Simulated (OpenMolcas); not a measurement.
# C, step by step

Wanted: a series of 9 runs (ROHF/def2-TZVP, CASSCF(4,4)/def2-TZVP, CASPT2(4,4)/def2-TZVP, CASPT2[IPEA 0](4,4)/def2-TZVP, SC-NEVPT2(4,4)/def2-TZVP, PC-NEVPT2(4,4)/def2-TZVP, MC-PDFT[tPBE](4,4)/def2-TZVP, MC-PDFT[ftPBE](4,4)/def2-TZVP, and more) of C. 

Program for the calculation: OpenMolcas 26.06.

## 1. The energy at ROHF/def2-TZVP (run 1)

File mol.xyz:

```xyz
1

C      0.000000     0.000000     0.000000
```

File step1.inp:

```
* C Hartree-Fock
&GATEWAY
BasLib
$CurrDir
Coord
mol.xyz
Basis
def2-TZVP
Group
NoSym
&SEWARD
&SCF
UHF
Spin
3
PrOrbitals
1 2
&RASSCF
FileOrb
$Project.UnaOrb
Spin
3
Nactel
2 0 0
Inactive
2
Ras2
2
OutOrbitals
Canonical
OrbListing
Few
```

The basis set def2-TZVP is read from a file made from the Basis Set Exchange's data (not shown).

Run with:

```
export MOLCAS_MEM=1860
pymolcas step1.inp > step1.log
```

The log of the run:

```text
--- Start Module: gateway ---
[...]
--- Stop Module: gateway /rc=_RC_ALL_IS_WELL_ ---
[...]
      Basis functions           31
[...]
--- Start Module: scf ---
[...]
       Convergence after  19 Iterations
[...]
::    Total SCF energy                                -37.6924788288
[...]
      Total spin, S                                     1.0033232183
[...]
--- Stop Module: scf /rc=_RC_ALL_IS_WELL_ ---
--- Start Module: rasscf ---
[...]
      Number of active orbitals                  2
[...]
      Spin quantum number                      1.0
[...]
      Active orbitals                            2
[...]
      Number of CSFs                             1
[...]
      Number of root(s) required                 1
[...]
      Convergence after  7 iterations
[...]
      printout of CI-coefficients larger than  0.05 for root  1
      energy=     -37.687521
      conf/sym  11     Coeff  Weight
             1  uu   1.00000 1.00000
      Natural orbitals and occupation numbers for root  1
      sym 1:   1.000000   1.000000
      ************************************************************************************************************************
      *                                                    Final results                                                     *
[...]
::    RASSCF root number  1 Total energy:    -37.68752051
[...]
      Total electronic charge=    6.000000
      Total            charge=   -0.000000
[...]
      Dipole Moment (debye):
      Origin of the operator (angstrom)=    0.0000    0.0000    0.0000
                   X= -5.5743E-11               Y= -2.0827E-10               Z= -1.0386E-10           Total=  2.3931E-10
      Quadrupole Moment (debye*angstrom):
[...]
--- Stop Module: rasscf /rc=_RC_ALL_IS_WELL_ ---
[...]
```

Wall time 2.2 s (1 thread of Arm Neoverse V2, shared host); peak memory 0.37 GiB.

## 2. The C atom: the energy at CASSCF(4,4)/def2-TZVP (run 2)

mol.xyz is that of step 1.

File step2.inp:

```
* C CASSCF
&GATEWAY
BasLib=$CurrDir
Coord=mol.xyz
Basis=def2-TZVP
Group=NoSym
&SEWARD
&RASSCF
FileOrb=$CurrDir/step1.RasOrb
Spin=3
Nactel=4 0 0
Inactive=1
Ras2=4
OrbListing=Few
```

The basis set def2-TZVP is read from a file made from the Basis Set Exchange's data (not shown).

Run with:

```
export MOLCAS_MEM=1860
pymolcas step2.inp > step2.log
```

The log of the run:

```text
--- Start Module: gateway ---
[...]
--- Stop Module: gateway /rc=_RC_ALL_IS_WELL_ ---
--- Start Module: seward ---
[...]
      Basis functions           31
--- Stop Module: seward /rc=_RC_ALL_IS_WELL_ ---
--- Start Module: rasscf ---
[...]
      Number of active orbitals                  4
[...]
      Spin quantum number                      1.0
[...]
      Active orbitals                            4
[...]
      Number of CSFs                            15
[...]
      Number of root(s) required                 1
[...]
      Convergence after  9 iterations
[...]
      printout of CI-coefficients larger than  0.05 for root  1
      energy=     -37.706533
      conf/sym  1111     Coeff  Weight
             1  2uu0  -0.98835 0.97684
            15  0uu2   0.15217 0.02316
      Natural orbitals and occupation numbers for root  1
      sym 1:   1.953686   1.000000   1.000000   0.046314
      ************************************************************************************************************************
      *                                                    Final results                                                     *
[...]
::    RASSCF root number  1 Total energy:    -37.70653294
[...]
      Total electronic charge=    6.000000
      Total            charge=   -0.000000
[...]
      Dipole Moment (debye):
      Origin of the operator (angstrom)=    0.0000    0.0000    0.0000
                   X= -2.3019E-12               Y= -5.2404E-12               Z= -1.9045E-12           Total=  6.0322E-12
      Quadrupole Moment (debye*angstrom):
[...]
--- Stop Module: rasscf /rc=_RC_ALL_IS_WELL_ ---
[...]
```

Wall time 1.5 s (1 thread of Arm Neoverse V2, shared host); peak memory 0.37 GiB.

Runs 3 to 7 aren't shown in full; the table further down has their settings and results.

## 3. The C atom: a single-point energy at MC-PDFT[ftPBE](4,4)/def2-TZVP (run 8)

mol.xyz is that of step 2.

File step8.inp:

```
* C MC-PDFT

&GATEWAY
  BasLib=$CurrDir
  Coord=mol.xyz
  Basis=def2-TZVP
  Group=NoSym

&SEWARD

&RASSCF
  FileOrb=$CurrDir/step2.RasOrb
  Spin=3
  Nactel=4 0 0
  Inactive=1
  Ras2=4
  OrbListing=Few

&MCPDFT
  KSDFT=FT:PBE
```

The basis set def2-TZVP is read from a file made from the Basis Set Exchange's data (not shown).

Run with:

```
export MOLCAS_MEM=1860
pymolcas step8.inp > step8.log
```

The log of the run:

```text
--- Start Module: gateway ---
[...]
--- Stop Module: gateway /rc=_RC_ALL_IS_WELL_ ---
[...]
      Basis functions           31
[...]
--- Start Module: rasscf ---
[...]
      Number of active orbitals                  4
[...]
      Spin quantum number                      1.0
[...]
      Active orbitals                            4
[...]
      Number of CSFs                            15
[...]
      Number of root(s) required                 1
[...]
      Convergence after  4 iterations
[...]
      printout of CI-coefficients larger than  0.05 for root  1
      energy=     -37.706533
      conf/sym  1111     Coeff  Weight
             1  2uu0  -0.98835 0.97684
            15  0uu2   0.15217 0.02316
      Natural orbitals and occupation numbers for root  1
      sym 1:   1.953686   1.000000   1.000000   0.046314
      ************************************************************************************************************************
      *                                                    Final results                                                     *
[...]
::    RASSCF root number  1 Total energy:    -37.70653294
[...]
      Total electronic charge=    6.000000
      Total            charge=   -0.000000
[...]
      Dipole Moment (debye):
      Origin of the operator (angstrom)=    0.0000    0.0000    0.0000
                   X= -2.1486E-12               Y= -4.7511E-12               Z= -1.6558E-12           Total=  5.4709E-12
      Quadrupole Moment (debye*angstrom):
[...]
--- Stop Module: rasscf /rc=_RC_ALL_IS_WELL_ ---
--- Start Module: mcpdft ---
[...]
 ###    WARNING: Deprecation warning: KSDF should be replaced                ###
 ###    with FUNC keyword                                                    ###
 ###############################################################################
[...]
::    MCPDFT root number  1 Total energy:    -37.80530781
--- Stop Module: mcpdft /rc=_RC_ALL_IS_WELL_ ---
[...]
```

Wall time 1.6 s (1 thread of Arm Neoverse V2, shared host); peak memory 0.37 GiB.

## 4. The C atom: a single-point energy at MRCI(4,4)/def2-TZVP (run 9)

mol.xyz is that of step 3.

File step9.input:

```
&GATEWAY
 BasLib=$CurrDir
 Coord=mol.xyz
 Basis=def2-TZVP
 Group=NoSym

&SEWARD

&RASSCF
 FileOrb=$CurrDir/step2.RasOrb
 Spin=3
 Nactel=4 0 0
 Inactive=1
 Ras2=4
 OrbListing=Few

&MOTRA
 LumOrb
 Frozen=1

&GUGA
 Electrons=4
 Spin=3
 Inactive=0
 Active=4
 CIAll=1

&MRCI
 SDCI
```

The basis set def2-TZVP is read from a file made from the Basis Set Exchange's data (not shown).

Run the same way, it converges to -37.78054 Eh (log not shown).

## 5. Overview of the runs

```csv
run,level,active rule,inactive,energy (Eh),dipole moment (D) of the reference,wall time
1,ROHF/def2-TZVP,–,–,-37.687521,0.00,2.2 s
2,"CASSCF(4,4)/def2-TZVP",full valence,1,-37.706533,0.00,1.5 s
3,"CASPT2(4,4)/def2-TZVP",full valence,1,-37.767548,0.00,1.5 s
4,"CASPT2[IPEA 0](4,4)/def2-TZVP",full valence,1,-37.774119,0.00,1.5 s
5,"SC-NEVPT2(4,4)/def2-TZVP",full valence,1,-37.765885,0.00,1.5 s
6,"PC-NEVPT2(4,4)/def2-TZVP",full valence,1,-37.766033,0.00,1.5 s
7,"MC-PDFT[tPBE](4,4)/def2-TZVP",full valence,1,-37.793910,0.00,1.6 s
8,"MC-PDFT[ftPBE](4,4)/def2-TZVP",full valence,1,-37.805308,0.00,1.6 s
9,"MRCI(4,4)/def2-TZVP",full valence,1,-37.780542,0.00,1.6 s
```

## 6. Outcome

| quantity | value |
| --- | --- |
| C atom, run 9: total energy | -37.78054 Eh |
| C atom, run 9: dipole moment (CASSCF density) | 0.00 D |

In words: Below the ROHF energy at the same shape and in the same basis (def2-TZVP): CASSCF(4,4) -19.0 mEh; CASPT2(4,4) -80.0 mEh; CASPT2[IPEA 0](4,4) -86.6 mEh; SC-NEVPT2(4,4) -78.4 mEh; PC-NEVPT2(4,4) -78.5 mEh; MRCI(4,4) -93.0 mEh. Active-space methods hold only the correlation inside their space unless a perturbation or CI step follows. All runs together took 14 s, the longest 2.2 s.
